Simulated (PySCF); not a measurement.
# SeF₆: NMR shieldings, spin-spin couplings, relativistic core levels, part 2 of 2

PySCF 2.14.0. Atoms count from 0. Earlier steps stand in the parts before.

### 8 NMR shieldings: PBE0/pcJ-1 Se:dyall-v2z, spin-free

Job settings and geometry (Å):

```
{"job": {"kind": "hnmr", "xc": "PBE0", "basis": {"default": "pcJ-1", "Se": "dyall-v2z"}, "rel": "sf"}, "charge": 0, "multiplicity": 1}
F     -1.403284    -0.371361    -0.892381
Se     0.005309    -0.003676    -0.006978
F      0.961964    -0.517409    -1.319534
F      0.018875    -1.587260     0.621728
F     -0.009861     1.579319    -0.636884
F      1.414537     0.363265     0.877828
F     -0.950998     0.508773     1.306369
```

With the program's defaults for keys left out, this is: PBE0/pcJ-1 Se:dyall-v2z GIAO NMR shielding, spin-free X2C, Gaussian nuclei, gas phase.

The log of the run:

```text
spin-free SCF
coarse grid: 39136 points
cycle   1  E = -3028.2409879191  dE =  1.415e+00  |g| = 1.354e+00  |ddm| = 2.832e+00
cycle   2  E = -3027.8704009265  dE =  3.706e-01  |g| = 2.271e+00  |ddm| = 2.325e+00
cycle   3  E = -3028.5329811078  dE = -6.626e-01  |g| = 1.249e-01  |ddm| = 1.286e+00
cycle   4  E = -3028.5345781633  dE = -1.597e-03  |g| = 3.951e-02  |ddm| = 8.253e-02
cycle   5  E = -3028.5346607331  dE = -8.257e-05  |g| = 5.714e-03  |ddm| = 1.142e-02
cycle   6  E = -3028.5346640379  dE = -3.305e-06  |g| = 7.503e-04  |ddm| = 3.326e-03
final grid: 82704 points
cycle   7  E = -3028.5348665180  dE = -1.673e-07  |g| = 1.097e-03  |ddm| = 1.264e-03
cycle   8  E = -3028.5348663062  dE =  2.118e-07  |g| = 1.544e-03  |ddm| = 1.159e-03
cycle   9  E = -3028.5348666264  dE = -3.202e-07  |g| = 2.339e-04  |ddm| = 8.482e-04
cycle  10  E = -3028.5348666332  dE = -6.788e-09  |g| = 9.558e-05  |ddm| = 1.470e-04
converged SCF energy = -3028.5348666332
check of the scalar solution
cycle   1  E = -3028.5348666331  dE = -3.029e+03  |FDS-SDF| = 9.558e-05
cycle   2  E = -3028.5348666325  dE =  6.526e-10  |FDS-SDF| = 1.208e-04
cycle   3  E = -3028.5348666343  dE = -1.769e-09  |FDS-SDF| = 1.002e-05
converged, E = -3028.5348666343

Field gradients (au) and densities at the nuclei (bohr^-3)
atom        Vxx        Vyy        Vzz        centre      nuclear mean
  0 F     -1.4761    -1.4773     2.9535        449.870        449.850
  1 Se    -0.0004    -0.0017     0.0020      36594.616      36546.376
  2 F     -1.4757    -1.4770     2.9527        449.870        449.850
  3 F     -1.4761    -1.4773     2.9534        449.870        449.850
  4 F     -1.4764    -1.4773     2.9536        449.870        449.851
  5 F     -1.4761    -1.4778     2.9540        449.870        449.851
  6 F     -1.4758    -1.4773     2.9531        449.870        449.851
without picture change
  1 Se                           0.0021                     58342.563

Core orbital energies (eV)
atom   shell        mean    spread
  1 Se 1s       -12560.360   0.000
  1 Se 2s        -1636.022   0.000
  1 Se 3s         -230.710   0.000
  1 Se 4s          -34.296   0.000
  1 Se 2p        -1438.825   0.000
  1 Se 3p         -168.432   0.000
  1 Se 3d          -65.521   0.110

Shielding tensors (ppm)
atom      isotropic    diamagn.    paramagn.     s11        s22        s33       span
  0 F        42.52      471.31     -428.79    -125.93    -125.46     378.94     504.87
  1 Se     1016.90     2995.43    -1978.53    1016.79    1016.89    1017.02       0.23
  2 F        42.71      471.28     -428.57    -125.69    -124.98     378.81     504.50
  3 F        42.48      471.31     -428.83    -126.00    -125.47     378.92     504.92
  4 F        42.63      471.31     -428.67    -125.76    -125.25     378.91     504.68
  5 F        42.51      471.30     -428.79    -125.98    -125.44     378.96     504.94
  6 F        42.72      471.33     -428.61    -125.69    -124.97     378.83     504.51
```

It took 48 s on 1 thread of Intel Xeon Platinum 8259CL at 2.50GHz, shared host; peak memory 1.3 GiB.

### 9 Spin-spin couplings: PBE0/pcJ-1 Se:dyall-v2z, spin-free

Settings changed since step 8:

```diff
@@ -1,2 +1,2 @@
-{"job": {"kind": "hnmr", "xc": "PBE0", "basis": {"default": "pcJ-1", "Se": "dyall-v2z"}, "rel": "sf"}, "charge": 0, "multiplicity": 1}
+{"job": {"kind": "hj", "xc": "PBE0", "basis": {"default": "pcJ-1", "Se": "dyall-v2z"}, "rel": "sf", "atoms": [1]}, "charge": 0, "multiplicity": 1}
 F     -1.403284    -0.371361    -0.892381
```

Method: PBE0/pcJ-1 Se:dyall-v2z indirect spin-spin coupling, X2C without spin-orbit coupling, Gaussian nuclei, gas phase.

The log of the run:

```text
spin-free SCF
coarse grid: 39136 points
cycle   1  E = -3028.2409879191  dE =  1.415e+00  |g| = 1.354e+00  |ddm| = 2.832e+00
cycle   2  E = -3027.8704009265  dE =  3.706e-01  |g| = 2.271e+00  |ddm| = 2.325e+00
cycle   3  E = -3028.5329811078  dE = -6.626e-01  |g| = 1.249e-01  |ddm| = 1.286e+00
cycle   4  E = -3028.5345781633  dE = -1.597e-03  |g| = 3.951e-02  |ddm| = 8.253e-02
cycle   5  E = -3028.5346607331  dE = -8.257e-05  |g| = 5.714e-03  |ddm| = 1.142e-02
cycle   6  E = -3028.5346640379  dE = -3.305e-06  |g| = 7.503e-04  |ddm| = 3.326e-03
final grid: 82704 points
cycle   7  E = -3028.5348665180  dE = -1.673e-07  |g| = 1.097e-03  |ddm| = 1.264e-03
cycle   8  E = -3028.5348663062  dE =  2.118e-07  |g| = 1.544e-03  |ddm| = 1.159e-03
cycle   9  E = -3028.5348666264  dE = -3.202e-07  |g| = 2.339e-04  |ddm| = 8.482e-04
cycle  10  E = -3028.5348666332  dE = -6.788e-09  |g| = 9.558e-05  |ddm| = 1.470e-04
converged SCF energy = -3028.5348666332
two-component SCF
cycle   1  E = -3028.5348666332  dE = -3.029e+03  |FDS-SDF| = 9.558e-05
cycle   2  E = -3028.5348666326  dE =  6.721e-10  |FDS-SDF| = 1.208e-04
cycle   3  E = -3028.5348666343  dE = -1.771e-09  |FDS-SDF| = 1.002e-05
converged, E = -3028.5348666343

Indirect spin-spin couplings
  i        j     bonds      J/Hz   K/1e19 T2/J   anisotropy/Hz
  1  77Se   0  19F    1    -1627.89     -751.53      1810.3
  1  77Se   2  19F    1    -1630.01     -752.51      1809.6
  1  77Se   3  19F    1    -1627.83     -751.51      1810.3
  1  77Se   4  19F    1    -1629.31     -752.19      1809.9
  1  77Se   5  19F    1    -1628.69     -751.90      1810.2
  1  77Se   6  19F    1    -1630.65     -752.81      1809.5
```

Wall time 90 s (1 thread of Intel Xeon Platinum 8259CL at 2.50GHz, shared host); peak memory 1.1 GiB.

### 10 Shieldings side by side

```tsv
run	Se1	F3	F0	F5	F2	F4	F6	time
step 3, PBE0/pcJ-1 Se:dyall-v2z, spin–orbit	1331.9	53.2	53.2	53.2	53.4	53.3	53.4	2.3 min
step 6, PBE0/pcJ-1 Se:dyall-v2z, non-relativistic	1051.9	79.8	79.8	79.8	80.0	79.9	80.0	42 s
step 8, PBE0/pcJ-1 Se:dyall-v2z, spin-free	1016.9	42.5	42.5	42.5	42.7	42.6	42.7	48 s
```

### 11 What came out

The summary covers parts 1 to 2.

```
                                                                     quantity                                                                 value
                                                                  point group                                                                    Oh
                                         rotational constants (main isotopes)                                                  2.29, 2.29, 2.29 GHz
energy from spin-orbit coupling (step 3, PBE0/pcJ-1 Se:dyall-v2z, spin–orbit)                                                            -0.0642 Eh
                     shieldings (step 3, PBE0/pcJ-1 Se:dyall-v2z, spin–orbit)  F0 53.2, Se1 1331.9, F2 53.4, F3 53.2, F4 53.3, F5 53.2, F6 53.4 ppm
                                        surface potential, least and greatest                                                    -0.07 V and 1.04 V
energy from spin-orbit coupling (step 4, PBE0/pcJ-1 Se:dyall-v2z, spin–orbit)                                                            -0.0642 Eh
       largest reduced coupling (step 4, PBE0/pcJ-1 Se:dyall-v2z, spin–orbit)                            Se1–F6: J = -1576.9 Hz, K = -728·10¹⁹ T²/J
       Se1 3d5/2 binding energy (step 5, PBE0/pcJ-1 Se:dyall-v2z, spin–orbit)                                                70.8 eV, 3d3/2 71.7 eV
energy from spin-orbit coupling (step 5, PBE0/pcJ-1 Se:dyall-v2z, spin–orbit)                                                            -0.0642 Eh
               shieldings (step 6, PBE0/pcJ-1 Se:dyall-v2z, non-relativistic)  F0 79.8, Se1 1051.9, F2 80.0, F3 79.8, F4 79.9, F5 79.8, F6 80.0 ppm
 largest reduced coupling (step 7, PBE0/pcJ-1 Se:dyall-v2z, non-relativistic)                            Se1–F6: J = -1533.0 Hz, K = -708·10¹⁹ T²/J
                      shieldings (step 8, PBE0/pcJ-1 Se:dyall-v2z, spin-free)  F0 42.5, Se1 1016.9, F2 42.7, F3 42.5, F4 42.6, F5 42.5, F6 42.7 ppm
        largest reduced coupling (step 9, PBE0/pcJ-1 Se:dyall-v2z, spin-free)                            Se1–F6: J = -1630.7 Hz, K = -753·10¹⁹ T²/J
```

Relaxing lowered the energy by 0.045 eV in 11 steps; the close pair that moved most is Se1–F3, from 1.744 to 1.704 Å. Se1 moves most between the runs, by 315 ppm; the labels say what changes from run to run.
